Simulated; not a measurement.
# Rb3Sr: the cost of one run

Program: an electronic-structure code. Level of theory: DFT PBE, scalar-relativistic, plane waves, PAW. These are calculated values, not measurements.

## (1) Starting point

It takes space group Fm-3m (No. 225, cubic). Conventional cell: a = 11.029 Å, b = 11.029 Å, c = 11.029 Å, α = 90.00°, β = 90.00°, γ = 90.00°.

As a file:

```cif
data_structure
_symmetry_space_group_name_H-M 'Fm-3m'
_symmetry_Int_Tables_number 225
_cell_length_a 11.0289
_cell_length_b 11.0289
_cell_length_c 11.0289
_cell_angle_alpha 90.000
_cell_angle_beta 90.000
_cell_angle_gamma 90.000
_cell_volume 1341.50
loop_
_atom_site_label
_atom_site_type_symbol
_atom_site_symmetry_multiplicity
_atom_site_Wyckoff_symbol
_atom_site_fract_x
_atom_site_fract_y
_atom_site_fract_z
_atom_site_occupancy
Rb1 Rb 8 c 0.25000 0.75000 0.75000 1
Rb2 Rb 4 b 0.50000 0.00000 0.00000 1
Ba1 Ba 4 a 0.00000 0.00000 0.00000 1
```

The structure comes from the Materials Project (structure only).

## (2) One element swapped, cell strained: Ba → Sr, first probe

Against the listed cell: Sr takes all sites of Ba, and lengths are scaled by 0.986 as a first guess of the size; strain xx, yy, zz, yz, xz, xy = +2.3, +2.3, +2.3, +0.0, +0.0, +0.0 %.

Input file input.yaml:

```yaml
crystal:
  lattice:
    - [0.0, 5.5658539819, 5.5658539819]
    - [5.5658539819, 0.0, 5.5658539819]
    - [5.5658539819, 5.5658539819, 0.0]
  atoms:
    - { symbol: Rb, position: [0.25, 0.25, 0.25] }
    - { symbol: Rb, position: [0.75, 0.75, 0.75] }
    - { symbol: Rb, position: [0.5, 0.5, 0.5] }
    - { symbol: Sr, position: [0.0, 0.0, 0.0] }
basis:
  ecutwfc: 420
kpoints:
  mp_grid: { grid: [4, 4, 4] }
hamiltonian:
  xc: pbe
scf:
  occupations: { method: gaussian, width: 0.1 }
output:
  forces: true
  stress: true
  eigenvalues: true
```

**Question.** How long does this run take on 1 thread of an x86-64 CPU, shared host, and how much memory does it need?

About 3.2 s, with a peak of 0.5 GiB.
